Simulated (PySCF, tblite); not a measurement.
# C7H11ClSi2: geometry, infrared bands and NMR shifts

Aim: predict the infrared bands and NMR shifts of C7H11ClSi2 (`C=C(C)[Si@H]1C=C[SiH2]C(Cl)=C1`).

The runs use tblite 0.8.0 and PySCF 2.14.0, with density-fitted response routines of our own; the level of theory stands in each step. All values are computed, except where a source is named. Atoms are numbered from 0 throughout.

### 1 The molecule as given

21 atoms, charge 0, multiplicity 1; geometry from: force field or distance geometry start.

Bonds of the start (Å): C0–C1 1.32, C1–C2 1.49, C1–Si3 1.84, Si3–C4 1.84, C4–C5 1.34, C5–Si6 1.86, Si6–C7 1.86, C7–Cl8 1.75, C7–C9 1.34, C9–Si3 1.87, C0–H10 1.08, C0–H11 1.08, C2–H12 1.12, C2–H13 1.10, C2–H14 1.11, Si3–H15 1.45, C4–H16 1.11, C5–H17 1.10, Si6–H18 1.48, Si6–H19 1.45, C9–H20 1.09.

### 2 Geometry optimisation with GFN2-xTB

What the job is given:

```
{"job": {"kind": "relax", "xc": "GFN2-xTB", "basis": "xTB"}, "charge": 0, "multiplicity": 1}
C     -2.469800    -1.790000    -0.522600
C     -1.803200    -0.699800    -0.187100
C     -2.433100     0.549700     0.310800
Si     0.037500    -0.697000    -0.294700
C      0.508800     0.850100    -1.170100
C      1.722300     1.391300    -0.975200
Si     2.915400     0.571900     0.196600
C      1.890800     0.026200     1.655600
Cl     2.470900     0.188800     3.298300
C      0.679200    -0.511300     1.453500
H     -3.544600    -1.788400    -0.460200
H     -1.942600    -2.666000    -0.863000
H     -3.087300     0.375300     1.207300
H     -1.681200     1.330900     0.519200
H     -3.082000     0.953700    -0.495400
H      0.530900    -1.903900    -0.927900
H     -0.203200     1.332700    -1.867200
H      2.006800     2.310600    -1.501600
H      3.855300     1.603500     0.683600
H      3.571500    -0.575900    -0.394600
H      0.048700    -0.835400     2.275000
```

On the command line:

```sh
OMP_NUM_THREADS=1 python probes_run.py task.json out
```

One launch serves the whole session: the jobs run in the order shown.

Output:

```text
step      E/eV     max force
  0    -775.09361    1.777
  1    -775.19752    0.913
  2    -775.22726    0.441
  3    -775.24500    0.331
  4    -775.27122    0.316
  5    -775.28048    0.304
  6    -775.28949    0.270
  7    -775.29710    0.255
  8    -775.30602    0.232
  9    -775.31304    0.224
 10    -775.31800    0.173
 11    -775.32193    0.178
 12    -775.32629    0.195
 13    -775.33072    0.158
 14    -775.33399    0.130
 15    -775.33610    0.111
 16    -775.33791    0.110
 17    -775.33981    0.099
 18    -775.34144    0.101
 19    -775.34278    0.095
 20    -775.34413    0.100
 21    -775.34577    0.116
 22    -775.34752    0.102
 23    -775.34884    0.068
 24    -775.34961    0.067
 25    -775.35022    0.076
 26    -775.35102    0.078
 27    -775.35205    0.083
 28    -775.35323    0.083
 29    -775.35437    0.094
 30    -775.35540    0.079
 31    -775.35635    0.073
 32    -775.35727    0.069
 33    -775.35817    0.070
 34    -775.35916    0.099
 35    -775.36047    0.123
 36    -775.36217    0.148
 37    -775.36396    0.128
 38    -775.36537    0.074
 39    -775.36630    0.060
 40    -775.36698    0.069
 41    -775.36767    0.085
 42    -775.36830    0.076
 43    -775.36877    0.048
 44    -775.36916    0.043
 45    -775.36954    0.053
 46    -775.36996    0.068
 47    -775.37039    0.063
 48    -775.37078    0.047
 49    -775.37115    0.045
 50    -775.37154    0.056
 51    -775.37197    0.061
 52    -775.37240    0.046
 53    -775.37278    0.033
 54    -775.37311    0.048
 55    -775.37345    0.049
 56    -775.37381    0.053
 57    -775.37419    0.040
 58    -775.37457    0.046
 59    -775.37494    0.055
 60    -775.37533    0.048
 61    -775.37576    0.058
 62    -775.37629    0.057
 63    -775.37696    0.084
 64    -775.37783    0.104
 65    -775.37880    0.070
 66    -775.37958    0.075
 67    -775.38066    0.074
 68    -775.38171    0.090
 69    -775.38328    0.108
 70    -775.38485    0.099
 71    -775.38702    0.121
 72    -775.38953    0.104
 73    -775.39268    0.157
 74    -775.38865    0.343
 75    -775.39747    0.167
 76    -775.39975    0.128
 77    -775.40386    0.250
 78    -775.40770    0.090
 79    -775.40906    0.098
 80    -775.41170    0.168
 81    -775.41394    0.119
 82    -775.41788    0.112
 83    -775.42170    0.098
 84    -775.42429    0.218
 85    -775.42626    0.121
 86    -775.42798    0.130
 87    -775.43084    0.126
 88    -775.43286    0.117
 89    -775.43512    0.142
 90    -775.43651    0.172
 91    -775.43838    0.131
 92    -775.44090    0.114
 93    -775.44324    0.102
 94    -775.44613    0.099
 95    -775.44828    0.096
 96    -775.44923    0.115
 97    -775.45064    0.085
 98    -775.45221    0.065
 99    -775.45411    0.084
100    -775.45590    0.102
101    -775.45741    0.092
102    -775.45867    0.088
103    -775.45944    0.107
104    -775.46011    0.064
105    -775.46094    0.081
106    -775.46183    0.073
107    -775.46242    0.072
108    -775.46299    0.057
109    -775.46357    0.058
110    -775.46429    0.075
111    -775.46490    0.080
112    -775.46557    0.084
113    -775.46618    0.055
114    -775.46676    0.058
115    -775.46730    0.072
116    -775.46781    0.085
117    -775.46818    0.049
118    -775.46858    0.052
119    -775.46893    0.038
120    -775.46929    0.042
121    -775.46948    0.046
122    -775.46983    0.041
123    -775.47013    0.047
124    -775.47043    0.043
125    -775.47068    0.033
126    -775.47088    0.029
127    -775.47101    0.025
128    -775.47111    0.023
129    -775.47120    0.022
130    -775.47130    0.030
131    -775.47142    0.028
132    -775.47152    0.021
133    -775.47160    0.021
134    -775.47167    0.021
135    -775.47175    0.021
136    -775.47185    0.019
137    -775.47194    0.021
138    -775.47204    0.021
139    -775.47213    0.021
140    -775.47226    0.033
141    -775.47241    0.026
142    -775.47259    0.027
143    -775.47274    0.024
144    -775.47285    0.024
145    -775.47295    0.022
146    -775.47308    0.024
147    -775.47323    0.028
148    -775.47341    0.039
149    -775.47361    0.042
150    -775.47383    0.031
151    -775.47400    0.028
152    -775.47413    0.028
153    -775.47425    0.027
154    -775.47436    0.023
155    -775.47446    0.022
156    -775.47454    0.022
157    -775.47463    0.024
158    -775.47476    0.029
159    -775.47496    0.031
160    -775.47519    0.033
161    -775.47539    0.025
162    -775.47554    0.027
163    -775.47568    0.023
164    -775.47580    0.028
165    -775.47590    0.036
166    -775.47600    0.024
167    -775.47609    0.016
168    -775.47616    0.012
169    -775.47620    0.010
170    -775.47624    0.013
171    -775.47629    0.016
172    -775.47637    0.019
173    -775.47647    0.020
174    -775.47655    0.014
175    -775.47660    0.013
176    -775.47664    0.018
177    -775.47669    0.022
178    -775.47676    0.023
179    -775.47685    0.020
180    -775.47694    0.017
181    -775.47704    0.020
182    -775.47714    0.018
183    -775.47724    0.016
184    -775.47732    0.016
185    -775.47738    0.017
186    -775.47744    0.016
187    -775.47751    0.024
188    -775.47760    0.022
189    -775.47773    0.020
190    -775.47780    0.017
191    -775.47788    0.017
192    -775.47796    0.021
193    -775.47804    0.018
194    -775.47809    0.015
195    -775.47813    0.011
196    -775.47816    0.011
197    -775.47818    0.010
198    -775.47820    0.008
```

Relaxation path: (not every step is listed)

```tsv
step	energy from step 0 (eV)	largest force (eV/Å)
0	0.0000	1.7774
1	-0.1039	0.9132
2	-0.1336	0.4406
3	-0.1514	0.3308
4	-0.1776	0.3163
5	-0.1869	0.3042
6	-0.1959	0.2701
7	-0.2035	0.2554
8	-0.2124	0.2317
26	-0.2574	0.0778
44	-0.2755	0.0430
62	-0.2827	0.0572
80	-0.3181	0.1677
98	-0.3586	0.0654
116	-0.3742	0.0854
134	-0.3781	0.0213
152	-0.3805	0.0279
170	-0.3826	0.0130
188	-0.3840	0.0225
193	-0.3844	0.0178
194	-0.3845	0.0153
195	-0.3845	0.0108
196	-0.3845	0.0115
197	-0.3846	0.0104
198	-0.3846	0.0084
```

Distances of close pairs at the start and the end, largest changes first:

```tsv
bond	before (Å)	after (Å)	change (Å)
C1–Si3	1.844	1.898	+0.055
Si3–C4	1.839	1.886	+0.047
C2–H12	1.123	1.088	-0.035
Si6–C7	1.864	1.890	+0.026
Si3–H15	1.449	1.471	+0.022
C2–H14	1.111	1.090	-0.021
C4–H16	1.107	1.086	-0.021
Si6–H19	1.448	1.467	+0.019
```

The next job starts from the end point, and lists it.

### 3 Infrared spectrum with GFN2-xTB

What the job is given:

```
{"job": {"kind": "ir", "xc": "GFN2-xTB", "basis": "xTB"}, "charge": 0, "multiplicity": 1}
C     -2.814768    -1.304550    -0.387547
C     -1.746457    -0.582304    -0.080117
C     -1.870744     0.751321     0.593931
Si     0.022532    -1.156000    -0.461518
C      0.799899     0.096648    -1.637322
C      1.622392     1.072612    -1.257677
Si     2.206149     1.364990     0.505787
C      1.799971    -0.186937     1.505449
Cl     2.633845    -0.249071     3.042369
C      0.991110    -1.175565     1.153250
H     -3.818263    -0.971381    -0.165981
H     -2.733614    -2.261598    -0.874330
H     -2.912708     1.010004     0.773143
H     -1.339897     0.739268     1.545101
H     -1.414927     1.525005    -0.023190
H      0.024106    -2.497537    -1.065160
H      0.527314     0.017251    -2.685356
H      2.003096     1.760048    -2.007001
H      1.506643     2.506434     1.112296
H      3.657239     1.576725     0.535272
H      0.848162    -2.018422     1.819173
```

Output:

```text
mode    cm-1     km/mol
  1      29.8      0.10
  2      34.1      0.04
  3      55.3      0.58
  4     100.7      0.93
  5     144.5      0.54
  6     189.9      1.68
  7     194.7      0.34
  8     216.9      0.54
  9     250.5      0.73
 10     288.6      2.34
 11     304.5      0.24
 12     354.9     13.98
 13     377.4      8.74
 14     401.0      9.31
 15     468.2     30.97
 16     492.0     45.34
 17     559.4     70.96
 18     569.6     18.76
 19     602.6     53.85
 20     609.2     45.45
 21     639.1     42.41
 22     649.9     39.55
 23     678.1     15.11
 24     694.4    177.21
 25     725.4    188.89
 26     767.8    116.71
 27     773.0    246.49
 28     811.7    127.71
 29     829.4     59.27
 30     856.3     58.32
 31     908.9     36.91
 32     962.8      3.54
 33     963.3      7.55
 34    1010.9     13.52
 35    1041.0      0.89
 36    1166.9     14.57
 37    1211.9      0.23
 38    1229.5     43.41
 39    1327.1      5.05
 40    1398.4      3.02
 41    1422.7      0.27
 42    1476.4      6.94
 43    1484.5      5.23
 44    1618.6     98.01
 45    1628.9      6.28
 46    1684.5      4.65
 47    2192.1    311.48
 48    2204.9    323.52
 49    2235.5    245.01
 50    2985.7     44.09
 51    3000.4     20.91
 52    3004.6     91.68
 53    3014.8     28.77
 54    3022.0     30.24
 55    3022.6     29.34
 56    3064.9     61.05
 57    3112.3     37.80
```

The strongest bands and the atoms that carry them (share of the mass-weighted mode):

```tsv
cm⁻¹	km/mol	atoms
694	177.2	H16 23 %, H17 21 %
725	188.9	Si3 29 %, C4 16 %
768	116.7	C5 21 %, H18 17 %, H19 15 %, Si6 12 %
773	246.5	H19 34 %, H18 31 %, Si6 18 %
812	127.7	Si3 29 %, C7 23 %, C9 21 %
2192	311.5	H15 96 %
2205	323.5	H18 93 %
2236	245.0	H19 94 %
```

### 4 Nuclear shieldings: PBE0/pcSseg-1

The job, as its differences from that of step 3:

```diff
@@ -1,2 +1,2 @@
-{"job": {"kind": "ir", "xc": "GFN2-xTB", "basis": "xTB"}, "charge": 0, "multiplicity": 1}
+{"job": {"kind": "nmr", "xc": "PBE0", "basis": "pcSseg-1"}, "charge": 0, "multiplicity": 1}
 C     -2.814768    -1.304550    -0.387547
```

Method: GIAO PBE0/pcSseg-1 NMR shielding, non-relativistic, gas phase.

Output:

```text
coarse grid: 19296 points
cycle   1  E = -1311.5774890297  dE =  1.122e+00  |g| = 5.034e-01  |ddm| = 4.393e+00
cycle   2  E = -1311.5550979123  dE =  2.239e-02  |g| = 5.842e-01  |ddm| = 9.530e-01
cycle   3  E = -1311.6409497991  dE = -8.585e-02  |g| = 1.193e-01  |ddm| = 6.089e-01
cycle   4  E = -1311.6444050007  dE = -3.455e-03  |g| = 4.434e-02  |ddm| = 1.527e-01
cycle   5  E = -1311.6448942990  dE = -4.893e-04  |g| = 9.484e-03  |ddm| = 4.532e-02
cycle   6  E = -1311.6449164148  dE = -2.212e-05  |g| = 3.479e-03  |ddm| = 1.367e-02
cycle   7  E = -1311.6449189566  dE = -2.542e-06  |g| = 1.426e-03  |ddm| = 3.917e-03
final grid: 173152 points
cycle   8  E = -1311.7046766936  dE = -3.989e-05  |g| = 9.463e-03  |ddm| = 3.412e-02
cycle   9  E = -1311.7046620422  dE =  1.465e-05  |g| = 1.187e-02  |ddm| = 2.036e-02
cycle  10  E = -1311.7046989446  dE = -3.690e-05  |g| = 2.123e-03  |ddm| = 1.279e-02
cycle  11  E = -1311.7047000059  dE = -1.061e-06  |g| = 4.574e-04  |ddm| = 2.083e-03
cycle  12  E = -1311.7047000556  dE = -4.975e-08  |g| = 1.117e-04  |ddm| = 4.685e-04
cycle  13  E = -1311.7047000582  dE = -2.581e-09  |g| = 4.897e-05  |ddm| = 1.495e-04
cycle  14  E = -1311.7047000588  dE = -5.684e-10  |g| = 1.435e-05  |ddm| = 5.568e-05
converged SCF energy = -1311.7047000588

GIAO shielding tensors (ppm)
atom      isotropic    diamagn.    paramagn.     s11        s22        s33       span
  0 C       51.424     251.119    -199.696    -61.817     71.382    144.706    206.523
  1 C       34.469     265.855    -231.385    -80.511     14.080    169.839    250.349
  2 C      162.311     248.557     -86.247    149.186    152.201    185.545     36.359
  3 Si     388.736     883.895    -495.158    370.938    393.674    401.597     30.659
  4 C       29.992     261.676    -231.683    -88.468     -0.226    178.671    267.138
  5 C       34.276     259.325    -225.049    -79.214     10.567    171.475    250.689
  6 Si     415.785     880.825    -465.040    388.400    414.474    444.481     56.081
  7 C       29.231     257.434    -228.202    -83.303     46.282    124.714    208.017
  8 Cl     609.198    1144.658    -535.460    342.858    545.482    939.253    596.395
  9 C       39.705     260.012    -220.307    -68.048     32.433    154.731    222.778
 10 H       25.651      30.287      -4.636     22.139     24.947     29.866      7.727
 11 H       25.922      31.033      -5.111     22.393     24.504     30.869      8.475
 12 H       29.949      31.043      -1.094     26.008     28.256     35.583      9.575
 13 H       29.718      31.995      -2.277     25.026     30.219     33.908      8.882
 14 H       29.789      32.406      -2.617     25.447     30.220     33.699      8.252
 15 H       26.758      30.875      -4.117     23.861     24.614     31.798      7.937
 16 H       24.254      31.392      -7.138     22.248     24.234     26.280      4.032
 17 H       24.409      29.350      -4.941     23.224     23.831     26.171      2.947
 18 H       27.059      29.031      -1.972     24.607     25.200     31.369      6.762
 19 H       27.095      28.339      -1.245     23.338     26.010     31.936      8.598
 20 H       24.541      31.419      -6.878     21.749     23.859     28.016      6.267
```

Run time: 73 s. Hardware: 1 thread of Arm Neoverse V2, shared host; peak memory 1.1 GiB.

Shifts follow as δ = σ(reference) − σ, with reference shieldings (ppm) from runs at the same level and on the same kind of geometry: 1H TMS 31.72, 13C TMS 186.9, 29Si TMS 349.2, 35Cl HCl 950. The references are single molecules in the gas phase. Atoms listed in one row are averaged.

```tsv
atoms	environment	σ (ppm)	δ (ppm)	δ scaled to CDCl3
C7	fully substituted alkene carbon	29.2	157.7	152.0
C4	alkene CH	30.0	156.9	151.3
C5	alkene CH	34.3	152.6	147.1
C1	fully substituted alkene carbon	34.5	152.5	146.9
C9	alkene CH	39.7	147.2	141.8
C0	terminal =CH2 carbon	51.4	135.5	130.3
C2	allylic methyl carbon	162.3	24.6	22.1
H16	hydrogen on an alkene CH	24.25	7.46	7.14
H17	hydrogen on an alkene CH	24.41	7.31	7.00
H20	hydrogen on an alkene CH	24.54	7.18	6.87
H10	hydrogen on a terminal =CH2 carbon	25.65	6.07	5.82
H11	hydrogen on a terminal =CH2 carbon	25.92	5.79	5.57
H15	hydrogen on a silicon bonded to 3 C, in a 6-membered ring	26.76	4.96	–
H18	hydrogen on a silicon bonded to 2 C, in a 6-membered ring	27.06	4.66	–
H19	hydrogen on a silicon bonded to 2 C, in a 6-membered ring	27.09	4.62	–
H12, H13, H14	hydrogen on an allylic methyl carbon	29.82	1.90	1.90
Si3	silicon bonded to 3 C, H, in a 6-membered ring	388.7	-39.6	–
Si6	silicon bonded to 2 C, 2 H, in a 6-membered ring	415.8	-66.6	–
Cl8	chlorine bonded to C	609	341	–
```

The scaled column applies a straight-line fit of computed shieldings to shifts measured in CDCl3, with any fitted terms for Cl, Br or S neighbours (root-mean-square error 0.16 ppm for H, 1.9 ppm for C).

The run also stored atomic charges by several schemes (e):

```tsv
atoms	Mulliken	IAO	Hirshfeld	ESP fit
C0	-0.09	-0.31	-0.10	-0.50
C1	-0.62	-0.24	-0.08	0.08
C2	-0.19	-0.42	-0.12	-0.43
Si3	0.97	0.89	0.36	0.41
C4	-0.41	-0.40	-0.12	-0.29
C5	-0.40	-0.41	-0.13	-0.24
Si6	0.78	0.75	0.32	0.43
C7	-0.43	-0.25	-0.07	-0.15
Cl8	-0.09	-0.05	-0.04	-0.09
C9	-0.31	-0.43	-0.14	-0.18
```

Mayer bond orders: C0–C1 1.99, C1–C2 1.05, C1–Si3 0.80, Si3–C4 0.90, C4–C5 1.94, C5–Si6 0.89, Si6–C7 0.78, C7–Cl8 1.03, C7–C9 1.87, C9–Si3 0.88.

Ring of atoms Si3, C4, C5, Si6, C7, C9: NICS(0) -0.3, NICS(1) -1.3, NICS(1)zz 1.8 ppm (means of both faces).

### 5 Results

| quantity | value |
| --- | --- |
| strongest single infrared mode (GFN2-xTB) | 2205 cm⁻¹, 324 km/mol |
| zero-point energy (GFN2-xTB) | 93.0 kcal/mol |
| 13C shifts against TMS (PBE0/pcSseg-1) | 157.7, 156.9, 152.6, 152.5, 147.2, 135.5, 24.6 ppm |
| 1H shifts against TMS (PBE0/pcSseg-1, means over atoms taken as alike) | 7.46, 7.31, 7.18, 6.07, 5.79, 4.96, 4.66, 4.62, 1.90 ppm |
| 29Si shifts against TMS (PBE0/pcSseg-1) | -39.6, -66.6 ppm |
| 35Cl shifts against HCl (PBE0/pcSseg-1) | 341 ppm |

In words: Relaxing lowered the energy by 0.385 eV in 198 steps; the close pair that moved most is C1–Si3, from 1.844 to 1.898 Å. No mode is imaginary among the 57: a minimum at this level. The strongest single mode, at 2205 cm⁻¹, moves mainly H18. GFN2-xTB is a fitted tight-binding method: band positions and strengths are rough. Its intensities can rank the bands wrongly. At PBE0/pcSseg-1: The widest tensor belongs to Cl8: span 596 ppm, with a paramagnetic part of -535 ppm.
